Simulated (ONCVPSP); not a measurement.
# Pseudopotential generation for germanium: ONCV, PBE

Do these settings give a usable potential? It is generated, then checked for transferability, scattering, ghosts and hardness.

Program: ONCVPSP 4.0.1.1 (patched build). Reference atom: PBE, scalar-relativistic, spherical and spin-unpolarised. All values are calculated.

### 1 Settings

The settings as typed:

```json
{
 "element": "germanium (Ge, Z = 32)",
 "type": "optimised norm-conserving Vanderbilt (ONCV)",
 "frozen core": "[Ne]",
 "valence charge": "22",
 "reference configuration": "3s2 3p6 3d10 4s2 4p0.5 (charge +1.5)",
 "partial waves": "3s+4s: rc 1.05 bohr, ncon 5, nbas 8, qcut 9.3 1/bohr, 2 projectors; 3p+4p: rc 0.95 bohr, ncon 5, nbas 9, qcut 15.9 1/bohr, 2 projectors; 3d: rc 0.95 bohr, ncon 4, nbas 9, qcut 14.7 1/bohr, local",
 "local potential": "the d channel",
 "core correction": "not asked for"
}
```

The nodes and maxima of the atom's own shells, from an earlier all-electron run, set the scale for the radii.

All-electron outer shells of the reference configuration (PBE, scalar-relativistic, ld1.x):

```csv
shell,level (eV),outermost node (bohr),outermost maximum (bohr)
2s,-1386.10,0.06,0.18
2p,-1213.04,–,0.14
3s,-182.77,0.26,0.54
3p,-129.90,0.23,0.54
3d,-43.55,–,0.50
4s,-24.43,0.77,1.69
4p,-15.40,0.82,2.03
```

### 2 Generation

Ge.dat reads:

```
# ATOM AND REFERENCE CONFIGURATION
# atsym  z   nc   nv     iexc    psfile
  Ge 32.00    3    5        4      upf
#
#   n    l    f
    1    0    2.00
    2    0    2.00
    2    1    6.00
    3    0    2.00
    3    1    6.00
    3    2   10.00
    4    0    2.00
    4    1    0.50
#
# PSEUDOPOTENTIAL AND OPTIMIZATION
# lmax
    2
#
#   l,   rc,      ep,       ncon, nbas, qcut
    0    1.05    0.00    5    8    9.30
    1    0.95    0.00    5    9   15.90
    2    0.95    0.00    4    9   14.70
#
# LOCAL POTENTIAL
# lloc, lpopt,  rc(5),   dvloc0
    2    5    0.95    0.00
#
# VANDERBILT-KLEINMAN-BYLANDER PROJECTORs
# l, nproj, debl
    0    2    3.90
    1    2    1.00
    2    0    2.90
#
# MODEL CORE CHARGE
# icmod, fcfact, rcfact
    0    0.00    0.00
#
# LOG DERIVATIVE ANALYSIS
# epsh1, epsh2, depsh
   -8.00    5.00    0.04
#
# OUTPUT GRID
# rlmax, drl
    6.00    0.01
#
# TEST CONFIGURATIONS
# ncnf
    4
# nvcnf
#   n    l    f
    5
    3    0    2.00
    3    1    6.00
    3    2   10.00
    4    0    2.00
    4    1    2.00
#
    5
    3    0    2.00
    3    1    6.00
    3    2   10.00
    4    0    2.00
    4    1    1.00
#
    5
    3    0    2.00
    3    1    6.00
    3    2   10.00
    4    0    2.00
    4    1    0.00
#
    5
    3    0    2.00
    3    1    6.00
    3    2    9.00
    4    0    2.00
    4    1    3.00
#
```

The run is started by

```console
$ oncvpsp.x < Ge.dat > Ge.out
```

Output in Ge.out (without the consistency checks and plot data):

```text
ONCVPSP  (Optimized Norm-Conservinng Vanderbilt PSeudopotential)
scalar-relativistic version 4.0.1.1, modified

#   n    l    f        energy (Ha)
    1    0    2.00    -4.0334692E+02
    2    0    2.00    -5.0938329E+01
    2    1    6.00    -4.4578320E+01
    3    0    2.00    -6.7168176E+00
    3    1    6.00    -4.7738890E+00
    3    2   10.00    -1.6006311E+00
    4    0    2.00    -8.9767254E-01
    4    1    0.50    -5.6593803E-01

Reference configufation results
  iterations    24
  all-electron total energy (Ha)   -2.09831526D+03

Begin loop to  construct optimized pseudo wave functions
and semi-local pseudopoentials for all angular momenta

Calculating optimized projector #   1

 for l=   0

    Fraction of norm inside rc  0.950309
    Optimizing pswf for qcut=   9.29 a_B^-1,  ecut=  43.12 Ha
    Residual kinetic energy error=  2.30D-03 Ha

    Energy error per electron        Cutoff
         Ha          eV             Ha
         0.01000     0.27211       32.83
         0.00100     0.02721       75.23
         0.00010     0.00272      146.12
         0.00001     0.00027      166.33

Calculating optimized projector #   2

 for l=   0

    Fraction of norm inside rc  0.062606
    Optimizing pswf for qcut=   9.29 a_B^-1,  ecut=  43.12 Ha
    Residual kinetic energy error=  1.01D-03 Ha

    Energy error per electron        Cutoff
         Ha          eV             Ha
         0.01000     0.27211       16.46
         0.00100     0.02721       43.13
         0.00010     0.00272      126.74
         0.00001     0.00027      176.92

Calculating optimized projector #   1

 for l=   1

    Fraction of norm inside rc  0.878221
    Optimizing pswf for qcut=  15.90 a_B^-1,  ecut= 126.46 Ha
    Residual kinetic energy error=  8.08D-07 Ha

    Energy error per electron        Cutoff
         Ha          eV             Ha
         0.01000     0.27211       46.48
         0.00100     0.02721       56.66
         0.00010     0.00272       79.71
         0.00001     0.00027      107.05

Calculating optimized projector #   2

 for l=   1

    Fraction of norm inside rc  0.030734
    Optimizing pswf for qcut=  15.90 a_B^-1,  ecut= 126.46 Ha
    Residual kinetic energy error=  1.42D-07 Ha

    Energy error per electron        Cutoff
         Ha          eV             Ha
         0.01000     0.27211       33.95
         0.00100     0.02721       47.01
         0.00010     0.00272       57.46
         0.00001     0.00027       91.61

Calculating optimized projector #   1

 for l=   2

    Fraction of norm inside rc  0.771802
    Optimizing pswf for qcut=  14.72 a_B^-1,  ecut= 108.30 Ha
    Residual kinetic energy error=  1.23D-04 Ha

    Energy error per electron        Cutoff
         Ha          eV             Ha
         0.01000     0.27211       84.35
         0.00100     0.02721       97.21
         0.00010     0.00272      111.71
         0.00001     0.00027      335.77

Construct Vanderbilt / Kleinmman-Bylander projectors

B matrix Hermiticity error, ll=   0
   1   2    1.1008E-03

  Orthonormal projector coefficients -2.6238E+01  2.1622E+01

B matrix Hermiticity error, ll=   1
   1   2    6.0549E-04

  Orthonormal projector coefficients  1.2402E+01 -5.5119E+00

Pseudoatom total energy -290.247769

Diagnostic tests using Vanderbilt-Kleinman-Bylander pseudopotentials
  1 or more projectors used as specified by nproj input data

   l    rcore       rmatch      e in        delta e   norm test  slope test

   0   1.0555193   1.0875672  -6.7168176   0.0000236   1.0000173   0.9999964
   0   1.0555193   1.0875672  -0.8976725   0.0000195   1.0000817   1.0000676

   1   0.9534557   0.9824047  -4.7738890  -0.0000354   1.0003527   1.0003756
   1   0.9534557   0.9824047  -0.5659380   0.0000219   1.0001112   1.0001061

   2   0.9534557   0.9824047  -1.6006311  -0.0000162   0.9999955   1.0000270

 Testing for bound ghosts
   n   l    E NL Schr. Eq   E Basis Diag.   E Cutoff

       0                      -15.728744    237.16  WARNING - GHOST(-)
   1   0       -6.716794       -6.716762    237.16
   2   0       -0.897653       -0.759637    237.16

   2   1       -4.773924       -4.773861    435.68
   3   1       -0.565916       -0.141463    435.68

 Testing for highly-localized positive-energy ghosts
       l    <radius>/rc     E Basis Diag.   E Cutoff

Test configuration 0

   n   l     f        eae           eps        diff
   1   0  2.0000 -403.34692481
   2   0  2.0000  -50.93832932
   2   1  6.0000  -44.57831994
   3   0  2.0000   -6.71681763   -6.71679399    2.36D-05
   3   1  6.0000   -4.77388901   -4.77392436   -3.54D-05
   3   2 10.0000   -1.60063109   -1.60064726   -1.62D-05
   4   0  2.0000   -0.89767254   -0.89765300    1.95D-05
   4   1  0.5000   -0.56593803   -0.56591609    2.19D-05

    Total energies and differences
      AE_ref= -2.09831526D+03  AE_tst= -2.09831526D+03  dif=  0.00D+00
      PS_ref= -2.90247769D+02  PS_tst= -2.90247769D+02  dif=  0.00D+00
      PSP excitation error=  0.00D+00

Test configuration 1

   n   l     f        eae           eps        diff
   1   0  2.0000 -402.81570560
   2   0  2.0000  -50.41248757
   2   1  6.0000  -44.05181077
   3   0  2.0000   -6.19192659   -6.19173396    1.93D-04
   3   1  6.0000   -4.24897334   -4.24900043   -2.71D-05
   3   2 10.0000   -1.07715362   -1.07703430    1.19D-04
   4   0  2.0000   -0.43112376   -0.43110653    1.72D-05
   4   1  2.0000   -0.14315416   -0.14314847    5.69D-06

    Total energies and differences
      AE_ref= -2.09831526D+03  AE_tst= -2.09883316D+03  dif= -5.18D-01
      PS_ref= -2.90247769D+02  PS_tst= -2.90765713D+02  dif= -5.18D-01
      PSP excitation error=  5.00D-05

Test configuration 2

   n   l     f        eae           eps        diff
   1   0  2.0000 -403.15060002
   2   0  2.0000  -50.74465659
   2   1  6.0000  -44.38432619
   3   0  2.0000   -6.52362329   -6.52350305    1.20D-04
   3   1  6.0000   -4.58069972   -4.58071551   -1.58D-05
   3   2 10.0000   -1.40818962   -1.40812850    6.11D-05
   4   0  2.0000   -0.72980429   -0.72978486    1.94D-05
   4   1  1.0000   -0.41315242   -0.41313730    1.51D-05

    Total energies and differences
      AE_ref= -2.09831526D+03  AE_tst= -2.09855959D+03  dif= -2.44D-01
      PS_ref= -2.90247769D+02  PS_tst= -2.90492117D+02  dif= -2.44D-01
      PSP excitation error=  2.41D-05

Test configuration 3

   n   l     f        eae           eps        diff
   1   0  2.0000 -403.55957955
   2   0  2.0000  -51.14734444
   2   1  6.0000  -44.78776752
   3   0  2.0000   -6.92516083   -6.92528719   -1.26D-04
   3   1  6.0000   -4.98220147   -4.98228321   -8.17D-05
   3   2 10.0000   -1.80786425   -1.80800125   -1.37D-04
   4   0  2.0000   -1.07491036   -1.07489218    1.82D-05

    Total energies and differences
      AE_ref= -2.09831526D+03  AE_tst= -2.09799220D+03  dif=  3.23D-01
      PS_ref= -2.90247769D+02  PS_tst= -2.89924678D+02  dif=  3.23D-01
      PSP excitation error= -3.17D-05

Test configuration 4

   n   l     f        eae           eps        diff
   1   0  2.0000 -403.24362469
   2   0  2.0000  -50.88391495
   2   1  6.0000  -44.51947312
   3   0  2.0000   -6.58340499   -6.59222577   -8.82D-03
   3   1  6.0000   -4.63180345   -4.63777663   -5.97D-03
   3   2  9.0000   -1.43759849   -1.43690594    6.93D-04
   4   0  2.0000   -0.51575185   -0.51611828   -3.66D-04
   4   1  3.0000   -0.18987183   -0.18989570   -2.39D-05

    Total energies and differences
      AE_ref= -2.09831526D+03  AE_tst= -2.09774441D+03  dif=  5.71D-01
      PS_ref= -2.90247769D+02  PS_tst= -2.89676886D+02  dif=  5.71D-01
      PSP excitation error= -2.80D-05
```

Run time: 3.8 s. Hardware: 1 thread of Neoverse-V1, shared host.

All-electron and pseudo partial waves u(r) = r·R(r), from the program's wave files:

```tsv
r (bohr)	3s AE	3s PS	3p AE	3p PS
0.053	0.1250	0.1836	-0.4430	0.0351
0.105	-0.5931	0.3622	-0.7125	0.1330
0.158	-0.7427	0.5396	-0.5591	0.2863
0.210	-0.4344	0.7047	-0.1753	0.4723
0.262	0.0520	0.8556	0.2636	0.6739
0.315	0.5413	0.9896	0.6629	0.8742
0.368	0.9335	1.1001	0.9702	1.0503
0.420	1.1993	1.1841	1.1753	1.1858
0.473	1.3543	1.2436	1.2947	1.2774
0.525	1.4135	1.2754	1.3408	1.3198
0.578	1.4042	1.2798	1.3342	1.3192
0.630	1.3473	1.2554	1.2902	1.2822
0.683	1.2590	1.2024	1.2205	1.2175
0.735	1.1557	1.1264	1.1374	1.1365
0.788	1.0433	1.0315	1.0452	1.0450
0.840	0.9328	0.9292	0.9527	0.9524
0.893	0.8243	0.8236	0.8598	0.8595
0.945	0.7246	0.7246	0.7725	0.7723
0.998	0.6313	0.6313	0.6889	0.6887
1.050	0.5486	0.5486	0.6130	0.6128
1.102	0.4746	0.4746	0.5434	0.5432
1.155	0.4078	0.4078	0.4790	0.4788
1.208	0.3493	0.3493	0.4211	0.4209
1.260	0.2992	0.2991	0.3701	0.3700
1.313	0.2548	0.2548	0.3239	0.3238
1.365	0.2173	0.2173	0.2837	0.2836
```

### 3 The configuration tests of the same run

Excitation and ionisation energies from 3s2 3p6 3d10 4s2 4p0.5, with the error of the potential.

```csv
valence configuration,charge,ΔE all-electron (eV),error AE − PS (meV)
3s2 3p6 3d10 4s2 4p2,0,-14.093,+1.4
3s2 3p6 3d10 4s2 4p1,+1,-6.648,+0.7
3s2 3p6 3d10 4s2 4p0,+2,8.791,-0.9
3s2 3p6 3d9 4s2 4p3,0,15.534,-0.8
```

### 4 Logarithmic derivatives

Taken from the files of the generation run. The phase is arctan(r·R′/R) of the radial function R, unwrapped, with energies in Ha. A pole is an energy at which the radial function vanishes at the test radius. The pseudo phase is shifted by a multiple of π to meet the all-electron one at the reference energy. Levels narrower than the energy grid can be missing from the poles. The last column is the largest difference on the grid between −0.5 and +0.5 Ha.

| channel | radius (bohr) | reference (Ha) | poles AE | poles PS | window around the reference with phases within 0.05 rad (Ha) | largest difference near zero (rad) |
| --- | --- | --- | --- | --- | --- | --- |
| s | 1.07 | -0.90 | -5.82 | -5.82 | the whole range | 0.002 |
| p | 0.96 | -0.57 | -2.94 | -2.94 | the whole range | 0.000 |
| d | 0.96 | -1.60 | 0.21 | 0.41 | -2.9 to 1.4 | 0.024 |

Phases (rad) along the scan:

```tsv
E (Ha)	d AE	d PS	p AE	p PS
-7.96	1.165	1.185	0.771	0.770
-7.24	1.126	1.149	0.464	0.463
-6.52	1.074	1.102	-0.106	-0.106
-5.80	1.002	1.036	-0.757	-0.757
-5.08	0.893	0.936	-1.152	-1.152
-4.36	0.714	0.769	-1.362	-1.362
-3.64	0.385	0.453	-1.487	-1.487
-2.92	-0.196	-0.144	-1.573	-1.573
-2.20	-0.817	-0.808	-1.639	-1.639
-1.48	-1.194	-1.193	-1.695	-1.695
-0.76	-1.402	-1.395	-1.747	-1.747
-0.04	-1.534	-1.516	-1.799	-1.799
0.68	-1.631	-1.600	-1.854	-1.854
1.40	-1.713	-1.664	-1.918	-1.918
2.12	-1.791	-1.720	-1.995	-1.996
2.84	-1.874	-1.772	-2.096	-2.099
3.56	-1.973	-1.824	-2.235	-2.242
4.28	-2.104	-1.880	-2.436	-2.454
5.00	-2.292	-1.944	-2.731	-2.771
```

### 5 Convergence and ghost test

Read off the output, the cutoffs (Ha) at which the residual kinetic energy of the hardest occupied pseudo-wave falls to 1 and 0.1 mHa per electron: 97 Ha and 146 Ha.

The program's own ghost test: GHOST(-) flagged for s at -428.0 eV; no localised positive-energy state flagged.

Cutoff (Ha) at which the first wave of each channel reaches a given error (Ha per electron):

```tsv
error	s	p	d
1.0e-02	32.8	46.5	84.4
3.2e-03	40.5	51.7	91.7
1.0e-03	75.2	56.7	97.2
3.2e-04	130.2	62.1	102.7
1.0e-04	146.1	79.7	111.7
3.2e-05	157.3	97.6	241.4
1.0e-05	166.3	107.0	335.8
```

### 6 What came out

```
                                                quantity                               value
  cutoffs for 1 and 0.1 mHa per electron, occupied waves                    97 Ha and 146 Ha
                                            bound ghosts                     s at -428.00 eV
                                          GHOST(+) flags                  none at low energy
                            largest test error (AE − PS)  +1.4 meV, for 3s2 3p6 3d10 4s2 4p2
largest phase difference near zero energy, channels read                           0.024 rad
```

**Reading.** A bound ghost (s) makes it unfit for use: electrons can fall into a state that the atom doesn't have. The worst unpolarised test, 3s2 3p6 3d10 4s2 4p2, is off by 1.4 meV on 14.1 eV; by total energies transferability rates as very good. Atomic tests can pass in spite of a ghost, since they solve only for the levels asked. It counts as very hard, with 97 Ha needed at the looser tolerance. At the looser tolerance the 3d wave is the slowest; 3s needs 75 Ha. Near zero energy the phases of the channels with partial waves agree within 0.024 rad. These are tests on the free atom; a crystal test is still owed.
